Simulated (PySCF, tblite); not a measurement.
# C4H14B2GeS: geometry, infrared bands and NMR shifts

What infrared bands and NMR shifts should C4H14B2GeS (`B[CH2][GeH2][S]CB(C)C`) show?

Computed with tblite 0.8.0 and PySCF 2.14.0, with density-fitted response routines of our own, on a single molecule in the gas phase. Atoms are numbered from 0 throughout.

### Step 1. Starting geometry

22 atoms, charge 0, multiplicity 1; geometry from: force field or distance geometry start.

Bonds of the start (Å): B0–C1 1.59, C1–Ge2 1.93, Ge2–S3 2.22, S3–C4 1.79, C4–B5 1.60, B5–C6 1.59, B5–C7 1.57, B0–H8 1.19, B0–H9 1.18, C1–H10 1.11, C1–H11 1.13, Ge2–H12 1.53, Ge2–H13 1.55, C4–H14 1.12, C4–H15 1.11, C6–H16 1.11, C6–H17 1.11, C6–H18 1.10, C7–H19 1.11, C7–H20 1.12, C7–H21 1.11.

### Step 2. Relaxing the molecule with GFN2-xTB

The job: settings as JSON, then the geometry in Å.

```
{"job": {"kind": "relax", "xc": "GFN2-xTB", "basis": "xTB"}, "charge": 0, "multiplicity": 1}
B      3.940400     0.683100     0.102700
C      3.023200    -0.183300     1.072700
Ge     2.129200    -1.552700     0.048400
S     -0.078300    -1.339500     0.063700
C     -0.653300     0.315500    -0.310200
B     -2.221500     0.340000    -0.018600
C     -3.069700     1.680100    -0.096100
C     -2.991900    -1.008700    -0.278400
H      3.814500     1.859300     0.184600
H      5.038800     0.284900    -0.039600
H      2.266900     0.424100     1.603400
H      3.703900    -0.714400     1.801900
H      2.714900    -1.543500    -1.364400
H      2.460800    -2.930600     0.687100
H     -0.179500     1.112700     0.310300
H     -0.449500     0.610000    -1.361700
H     -4.043900     1.495500     0.397800
H     -3.297400     1.847200    -1.174200
H     -2.538100     2.558200     0.305700
H     -4.051500    -0.898900     0.042400
H     -3.011800    -1.134400    -1.390200
H     -2.516500    -1.885500     0.209600
```

On the command line:

```
$ OMP_NUM_THREADS=1 python probes_run.py task.json out
```

One launch serves the whole session: the jobs run in the order shown.

Output:

```text
step      E/eV     max force
  0    -633.83961    2.248
  1    -634.11255    1.804
  2    -634.35174    1.035
  3    -634.41522    0.688
  4    -634.47868    0.468
  5    -634.50753    0.419
  6    -634.53356    0.532
  7    -634.55398    0.414
  8    -634.57307    0.333
  9    -634.58795    0.250
 10    -634.59818    0.245
 11    -634.60470    0.238
 12    -634.61038    0.207
 13    -634.61596    0.160
 14    -634.62135    0.187
 15    -634.62714    0.210
 16    -634.63407    0.235
 17    -634.64227    0.263
 18    -634.65117    0.240
 19    -634.65946    0.250
 20    -634.66612    0.167
 21    -634.67183    0.172
 22    -634.67777    0.177
 23    -634.68395    0.210
 24    -634.69014    0.229
 25    -634.69600    0.184
 26    -634.70082    0.151
 27    -634.70469    0.131
 28    -634.70835    0.161
 29    -634.71213    0.164
 30    -634.71644    0.179
 31    -634.72137    0.172
 32    -634.72643    0.163
 33    -634.73143    0.235
 34    -634.73672    0.254
 35    -634.74229    0.204
 36    -634.74781    0.226
 37    -634.75306    0.183
 38    -634.75763    0.176
 39    -634.76143    0.142
 40    -634.76488    0.215
 41    -634.76806    0.211
 42    -634.77079    0.139
 43    -634.77285    0.196
 44    -634.77567    0.214
 45    -634.77854    0.174
 46    -634.78103    0.116
 47    -634.78223    0.086
 48    -634.78335    0.079
 49    -634.78406    0.089
 50    -634.78473    0.076
 51    -634.78539    0.057
 52    -634.78603    0.058
 53    -634.78660    0.067
 54    -634.78721    0.063
 55    -634.78804    0.081
 56    -634.78910    0.085
 57    -634.79020    0.094
 58    -634.79111    0.095
 59    -634.79184    0.065
 60    -634.79247    0.053
 61    -634.79303    0.051
 62    -634.79351    0.062
 63    -634.79398    0.057
 64    -634.79448    0.050
 65    -634.79497    0.049
 66    -634.79536    0.037
 67    -634.79566    0.043
 68    -634.79588    0.037
 69    -634.79605    0.032
 70    -634.79619    0.034
 71    -634.79637    0.047
 72    -634.79662    0.050
 73    -634.79693    0.045
 74    -634.79724    0.037
 75    -634.79749    0.032
 76    -634.79771    0.030
 77    -634.79796    0.041
 78    -634.79827    0.051
 79    -634.79859    0.039
 80    -634.79893    0.047
 81    -634.79936    0.058
 82    -634.80006    0.084
 83    -634.80102    0.109
 84    -634.80194    0.081
 85    -634.80247    0.080
 86    -634.80282    0.055
 87    -634.80316    0.057
 88    -634.80395    0.074
 89    -634.80460    0.072
 90    -634.80531    0.060
 91    -634.80585    0.043
 92    -634.80630    0.048
 93    -634.80660    0.047
 94    -634.80695    0.048
 95    -634.80736    0.050
 96    -634.80810    0.043
 97    -634.80850    0.041
 98    -634.80894    0.037
 99    -634.80921    0.036
100    -634.80941    0.034
101    -634.80957    0.026
102    -634.80971    0.028
103    -634.80985    0.021
104    -634.80999    0.028
105    -634.81014    0.027
106    -634.81028    0.022
107    -634.81038    0.020
108    -634.81048    0.020
109    -634.81057    0.021
110    -634.81065    0.018
111    -634.81074    0.022
112    -634.81083    0.023
113    -634.81095    0.026
114    -634.81107    0.025
115    -634.81117    0.028
116    -634.81126    0.027
117    -634.81134    0.022
118    -634.81141    0.017
119    -634.81148    0.017
120    -634.81156    0.022
121    -634.81167    0.024
122    -634.81181    0.029
123    -634.81195    0.025
124    -634.81205    0.032
125    -634.81217    0.037
126    -634.81234    0.037
127    -634.81262    0.049
128    -634.81296    0.046
129    -634.81322    0.029
130    -634.81336    0.032
131    -634.81348    0.028
132    -634.81365    0.032
133    -634.81390    0.034
134    -634.81409    0.025
135    -634.81421    0.021
136    -634.81431    0.026
137    -634.81444    0.030
138    -634.81458    0.030
139    -634.81468    0.026
140    -634.81476    0.025
141    -634.81486    0.027
142    -634.81500    0.033
143    -634.81519    0.045
144    -634.81542    0.040
145    -634.81564    0.039
146    -634.81589    0.033
147    -634.81616    0.044
148    -634.81654    0.052
149    -634.81702    0.054
150    -634.81764    0.073
151    -634.81837    0.073
152    -634.81921    0.097
153    -634.81977    0.108
154    -634.82051    0.072
155    -634.82096    0.046
156    -634.82143    0.038
157    -634.82164    0.043
158    -634.82201    0.036
159    -634.82229    0.039
160    -634.82253    0.034
161    -634.82265    0.020
162    -634.82271    0.014
163    -634.82276    0.014
164    -634.82282    0.021
165    -634.82289    0.028
166    -634.82296    0.022
167    -634.82302    0.015
168    -634.82307    0.017
169    -634.82312    0.017
170    -634.82319    0.020
171    -634.82328    0.017
172    -634.82336    0.017
173    -634.82344    0.018
174    -634.82355    0.023
175    -634.82368    0.030
176    -634.82387    0.036
177    -634.82411    0.040
178    -634.82443    0.039
179    -634.82485    0.045
180    -634.82543    0.059
181    -634.82615    0.069
182    -634.82689    0.067
183    -634.82744    0.059
184    -634.82728    0.093
185    -634.82818    0.061
186    -634.82852    0.045
187    -634.82922    0.049
188    -634.82970    0.058
189    -634.83023    0.064
190    -634.83070    0.047
191    -634.83123    0.045
192    -634.83186    0.049
193    -634.83233    0.050
194    -634.83290    0.042
195    -634.83306    0.046
196    -634.83327    0.028
197    -634.83338    0.031
198    -634.83351    0.023
199    -634.83362    0.017
200    -634.83369    0.016
201    -634.83373    0.014
202    -634.83377    0.017
203    -634.83382    0.017
204    -634.83389    0.015
205    -634.83394    0.013
206    -634.83398    0.014
207    -634.83401    0.011
208    -634.83403    0.013
209    -634.83405    0.012
210    -634.83409    0.017
211    -634.83411    0.016
212    -634.83415    0.014
213    -634.83419    0.012
214    -634.83423    0.014
215    -634.83428    0.015
216    -634.83431    0.014
217    -634.83435    0.014
218    -634.83439    0.013
219    -634.83442    0.011
220    -634.83444    0.009
```

Along the way: (not every step is listed)

| step | energy from step 0 (eV) | largest force (eV/Å) |
| --- | --- | --- |
| 0 | 0.0000 | 2.2478 |
| 1 | -0.2729 | 1.8041 |
| 2 | -0.5121 | 1.0351 |
| 3 | -0.5756 | 0.6877 |
| 4 | -0.6391 | 0.4679 |
| 5 | -0.6679 | 0.4186 |
| 6 | -0.6939 | 0.5316 |
| 7 | -0.7144 | 0.4141 |
| 8 | -0.7335 | 0.3327 |
| 28 | -0.8687 | 0.1613 |
| 48 | -0.9437 | 0.0792 |
| 68 | -0.9563 | 0.0366 |
| 88 | -0.9643 | 0.0743 |
| 108 | -0.9709 | 0.0200 |
| 128 | -0.9733 | 0.0461 |
| 148 | -0.9769 | 0.0523 |
| 168 | -0.9835 | 0.0167 |
| 188 | -0.9901 | 0.0576 |
| 208 | -0.9944 | 0.0128 |
| 215 | -0.9947 | 0.0149 |
| 216 | -0.9947 | 0.0142 |
| 217 | -0.9947 | 0.0142 |
| 218 | -0.9948 | 0.0132 |
| 219 | -0.9948 | 0.0108 |
| 220 | -0.9948 | 0.0087 |

Close pairs (by a distance rule), those that changed most:

| bond | before (Å) | after (Å) | change (Å) |
| --- | --- | --- | --- |
| C1–Ge2 | 1.930 | 2.009 | +0.079 |
| S3–C4 | 1.791 | 1.852 | +0.060 |
| B0–C1 | 1.591 | 1.546 | -0.046 |
| Ge2–H13 | 1.555 | 1.511 | -0.043 |
| C1–H11 | 1.130 | 1.091 | -0.039 |
| C7–H20 | 1.119 | 1.090 | -0.029 |
| C7–H19 | 1.113 | 1.087 | -0.026 |
| C6–H17 | 1.114 | 1.089 | -0.025 |

The next job starts from the end point, and lists it.

### Step 3. Vibrational analysis with GFN2-xTB

The job: settings as JSON, then the geometry in Å.

```
{"job": {"kind": "ir", "xc": "GFN2-xTB", "basis": "xTB"}, "charge": 0, "multiplicity": 1}
B      4.361898     0.372479     0.591140
C      2.902541     0.099358     1.020489
Ge     2.103317    -1.097314    -0.381212
S     -0.006167    -1.584039     0.077272
C     -0.717603     0.121625    -0.038929
B     -2.292474     0.193675    -0.156604
C     -2.954893     1.616714    -0.298216
C     -3.154392    -1.114802    -0.134625
H      4.606599     1.269721    -0.119372
H      5.220900    -0.340862     0.938994
H      2.266704     0.985846     1.054216
H      2.792009    -0.442721     1.960427
H      2.143909    -0.417565    -1.743520
H      2.844326    -2.407440    -0.516710
H     -0.387590     0.663963     0.849927
H     -0.253113     0.607185    -0.901509
H     -3.645650     1.798486     0.524217
H     -3.558451     1.667253    -1.203492
H     -2.248733     2.443184    -0.324516
H     -4.229024    -0.955855    -0.162448
H     -2.885152    -1.744732    -0.982318
H     -2.919371    -1.714773     0.743585
```

Output:

```text
mode    cm-1     km/mol
  1      15.3      0.15
  2      32.1      0.44
  3      39.7      1.04
  4      47.4      0.25
  5      71.1      0.23
  6      96.0      0.20
  7     104.5      9.18
  8     111.8      6.29
  9     144.7      0.15
 10     184.6      2.25
 11     228.8      0.36
 12     271.8      1.37
 13     297.3      0.08
 14     333.8      8.45
 15     380.6     39.00
 16     415.0     18.07
 17     518.1     50.52
 18     594.8      7.51
 19     626.2     10.74
 20     655.6    203.07
 21     671.8    120.05
 22     682.0      3.68
 23     713.5      0.15
 24     740.8      1.84
 25     806.5    192.40
 26     822.6    164.34
 27     864.9      1.11
 28     872.7     50.39
 29     876.1     27.26
 30     879.7    151.22
 31    1015.7     58.02
 32    1055.4    153.44
 33    1062.7     97.69
 34    1066.5      5.35
 35    1107.1    135.89
 36    1177.2    172.67
 37    1206.8     57.01
 38    1213.1    135.55
 39    1380.2     50.20
 40    1385.7     23.64
 41    1401.9     19.31
 42    1440.1      3.05
 43    1469.8      2.78
 44    1479.2      9.35
 45    1485.6      0.66
 46    1491.5      0.63
 47    1821.9    316.09
 48    1939.3    473.33
 49    2631.0    149.07
 50    2663.7    143.91
 51    2924.7     11.39
 52    2945.6      6.73
 53    2949.8     40.74
 54    2961.6     27.93
 55    3003.1      5.34
 56    3007.7     30.24
 57    3022.0      8.74
 58    3025.4     32.82
 59    3036.3     28.87
 60    3044.4     52.70
```

The strongest bands and the atoms that carry them (share of the mass-weighted mode):

```csv
cm⁻¹,km/mol,atoms
656,203.1,"H12 41 %, H13 17 %, C4 14 %"
806,192.4,"H13 48 %, H12 47 %"
823,164.3,"H8 34 %, H9 33 %, B0 26 %"
880,151.2,"B5 23 %, H17 14 %, H21 12 %"
1055,153.4,"H10 40 %, H11 21 %, C1 12 %, H14 12 %"
1177,172.7,"B5 60 %, C4 12 %"
1822,316.1,"H12 86 %, H13 13 %"
1939,473.3,"H13 86 %, H12 13 %"
```

### Step 4. NMR shieldings: PBE0/pcSseg-1

Settings changed since step 3:

```diff
@@ -1,2 +1,2 @@
-{"job": {"kind": "ir", "xc": "GFN2-xTB", "basis": "xTB"}, "charge": 0, "multiplicity": 1}
+{"job": {"kind": "nmr", "xc": "PBE0", "basis": "pcSseg-1"}, "charge": 0, "multiplicity": 1}
 B      4.361898     0.372479     0.591140
```

Level: GIAO PBE0/pcSseg-1 NMR shielding, non-relativistic, gas phase.

Output:

```text
coarse grid: 79424 points
cycle   1  E = -2684.6992735131  dE = -2.697e-01  |g| = 1.012e+00  |ddm| = 4.114e+00
cycle   2  E = -2684.6511174536  dE =  4.816e-02  |g| = 1.092e+00  |ddm| = 1.379e+00
cycle   3  E = -2684.8202713730  dE = -1.692e-01  |g| = 1.019e-01  |ddm| = 8.755e-01
cycle   4  E = -2684.8221668134  dE = -1.895e-03  |g| = 3.734e-02  |ddm| = 1.434e-01
cycle   5  E = -2684.8225504170  dE = -3.836e-04  |g| = 7.369e-03  |ddm| = 4.336e-02
cycle   6  E = -2684.8225634479  dE = -1.303e-05  |g| = 2.070e-03  |ddm| = 7.962e-03
cycle   7  E = -2684.8225644898  dE = -1.042e-06  |g| = 5.898e-04  |ddm| = 2.321e-03
final grid: 167240 points
cycle   8  E = -2684.8225922293  dE = -1.568e-08  |g| = 7.395e-04  |ddm| = 2.212e-03
cycle   9  E = -2684.8225921193  dE =  1.100e-07  |g| = 9.758e-04  |ddm| = 1.758e-03
cycle  10  E = -2684.8225923760  dE = -2.567e-07  |g| = 7.162e-05  |ddm| = 9.972e-04
cycle  11  E = -2684.8225923772  dE = -1.201e-09  |g| = 8.062e-06  |ddm| = 5.813e-05
cycle  12  E = -2684.8225923772  dE = -2.183e-11  |g| = 2.901e-06  |ddm| = 1.197e-05
converged SCF energy = -2684.8225923772

GIAO shielding tensors (ppm)
atom      isotropic    diamagn.    paramagn.     s11        s22        s33       span
  0 B       18.358     189.747    -171.390    -61.011    -18.901    134.985    195.995
  1 C      155.235     255.113     -99.878     99.041    170.625    196.040     96.999
  2 Ge    1420.357    2759.028   -1338.671   1275.033   1439.973   1546.065    271.033
  3 S      673.883    1061.248    -387.365    571.562    613.846    836.242    264.680
  4 C      150.567     259.419    -108.852    133.027    144.130    174.545     41.518
  5 B       11.607     187.008    -175.400    -50.507    -31.006    116.336    166.843
  6 C      171.997     253.058     -81.061    151.659    177.044    187.287     35.628
  7 C      172.346     253.697     -81.351    149.670    181.935    185.431     35.761
  8 H       24.179      28.244      -4.065     16.529     26.606     29.401     12.871
  9 H       24.118      27.824      -3.706     16.770     26.435     29.149     12.378
 10 H       28.963      35.082      -6.119     24.423     28.453     34.011      9.588
 11 H       29.469      31.394      -1.925     25.620     27.070     35.718     10.097
 12 H       26.902      31.597      -4.695     19.848     22.744     38.114     18.267
 13 H       26.945      30.418      -3.474     19.672     21.954     39.209     19.536
 14 H       28.781      36.086      -7.305     22.173     28.840     35.330     13.157
 15 H       29.324      36.277      -6.953     22.748     29.298     35.925     13.177
 16 H       30.727      28.820       1.907     27.031     28.737     36.412      9.382
 17 H       30.686      28.791       1.895     27.056     28.786     36.217      9.161
 18 H       30.827      33.029      -2.202     26.454     31.080     34.946      8.492
 19 H       30.568      28.405       2.163     26.397     29.105     36.202      9.805
 20 H       30.551      31.383      -0.832     25.144     31.511     34.997      9.854
 21 H       30.462      31.776      -1.314     24.943     31.817     34.627      9.684
```

Run time: 1.8 min. Hardware: 1 thread of Arm Neoverse N1, shared host; peak memory 1 GiB.

Shifts follow as δ = σ(reference) − σ, with reference shieldings (ppm) from runs at the same level and on the same kind of geometry: 1H TMS 31.72, 13C TMS 186.9, 11B BF3·OEt2 100.1, 33S CS2 504, 73Ge GeMe4 1331. The references are single molecules in the gas phase. Atoms listed in one row are averaged.

| atoms | environment | σ (ppm) | δ (ppm) |
| --- | --- | --- | --- |
| C4 | sp3 CH2 bonded to B and S | 150.6 | 36.4 |
| C1 | sp3 CH2 bonded to B and Ge | 155.2 | 31.7 |
| C6, C7 | methyl carbon bonded to B | 172.2 | 14.8 |
| H8, H9 | hydrogen on a boron bonded to C | 24.15 | 7.57 |
| H12, H13 | hydrogen on a germanium bonded to C, S | 26.92 | 4.79 |
| H14, H15 | hydrogen on an sp3 CH2 bonded to B and S | 29.05 | 2.66 |
| H10, H11 | hydrogen on an sp3 CH2 bonded to B and Ge | 29.22 | 2.50 |
| H16, H17, H18, H19, H20, H21 | hydrogen on a methyl carbon bonded to B | 30.64 | 1.08 |
| B5 | boron bonded to 3 C | 11.6 | 88.5 |
| B0 | boron bonded to C, 2 H | 18.4 | 81.7 |
| Ge2 | germanium bonded to C, S, 2 H | 1420 | -89 |
| S3 | sulfur bonded to C, Ge | 674 | -170 |

Charges from the same density, by scheme (e):

| atoms | Mulliken | IAO | Hirshfeld | ESP fit |
| --- | --- | --- | --- | --- |
| B0 | 0.17 | 0.03 | 0.12 | 0.28 |
| C1 | -0.64 | -0.62 | -0.21 | -0.33 |
| Ge2 | 0.26 | 0.59 | 0.33 | 0.32 |
| S3 | -0.21 | -0.17 | -0.09 | -0.28 |
| C4 | -0.59 | -0.47 | -0.14 | -0.57 |
| B5 | 0.50 | 0.36 | 0.22 | 0.85 |
| C6, C7 | -0.51 | -0.58 | -0.20 | -0.77 |

Mayer bond orders: B0–C1 1.04, C1–Ge2 0.91, Ge2–S3 1.03, S3–C4 0.99, C4–B5 0.93, B5–C6 1.06, B5–C7 1.08.

### Step 5. What came out

| quantity | value |
| --- | --- |
| strongest single infrared mode (GFN2-xTB) | 1939 cm⁻¹, 473 km/mol |
| zero-point energy (GFN2-xTB) | 103.7 kcal/mol |
| 13C shifts against TMS (PBE0/pcSseg-1, means over atoms taken as alike) | 36.4, 31.7, 14.8 ppm |
| 1H shifts against TMS (PBE0/pcSseg-1, means over atoms taken as alike) | 7.57, 4.79, 2.66, 2.50, 1.08 ppm |
| 11B shifts against BF3·OEt2 (PBE0/pcSseg-1) | 88.5, 81.7 ppm |
| 73Ge shifts against GeMe4 (PBE0/pcSseg-1) | -89 ppm |
| 33S shifts against CS2 (PBE0/pcSseg-1) | -170 ppm |

In words: Over 220 steps the energy fell by 0.995 eV; of the close pairs, C1–Ge2 changed most, 1.930 to 2.009 Å. All 60 modes are real, so the xTB geometry is a minimum. The strongest single mode, at 1939 cm⁻¹, moves mainly H13. Unscaled tight-binding wavenumbers are off by several per cent, some by more. Its intensities can rank the bands wrongly. Spin-orbit coupling is left out, which matters for shieldings and couplings at and beside the heavy atoms.
